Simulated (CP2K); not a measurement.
The system is Ta2C.

```
Ta C
1.0
     3.10590    0.00000    0.00000
    -1.55295    2.68979    0.00000
     0.00000    0.00000    4.94640
Ta C
2 1
Direct
  0.66667 0.33333 0.74799
  0.33333 0.66667 0.25201
  0.00000 0.00000 0.00000
```

Base run:

```yaml
Program: CP2K 2026.2
Functional: SCAN
Potentials_or_basis: POTENTIAL_UZH Ta GTH-SCAN-q13, C GTH-SCAN-q4; TZVP-MOLOPT-SCAN-GTH basis
Density_cutoff: 9184 eV
k_mesh: 10 × 10 × 6
Occupations: fermi-dirac, width 0.1 eV
Spin: no spin polarisation
```

Its results: band gap on the k mesh none (metal or under the smearing width); pressure -3.6 GPa; largest force 0.133 eV/Å.

The run is repeated on the same cell with these changes: functional from SCAN to TASK; occupations from fermi-dirac, width 0.1 eV to fermi-dirac, width 0.01 eV. What comes out?

Band gap on the k mesh none (metal or under the smearing width); pressure 1.8 GPa; largest force 0.309 eV/Å.

Caveats: the basis of atomic orbitals isn't converged, which shifts pressures, moduli and gaps; the potentials were made for another functional, which shifts forces and pressure (some runs).

Not every run made on this cell is shown here.

Wall times with 3 atoms in the input: TASK band structure, 7.1 min; SCAN band structure, 8 min. They ran on one thread of Arm Neoverse V2. Launch command: `OMP_NUM_THREADS=1 cp2k.psmp -i ta2c_bands.inp -o ta2c_bands.out`. The times give a sense of scale, and aren't a controlled comparison. The hosts were shared, so the times are rough.
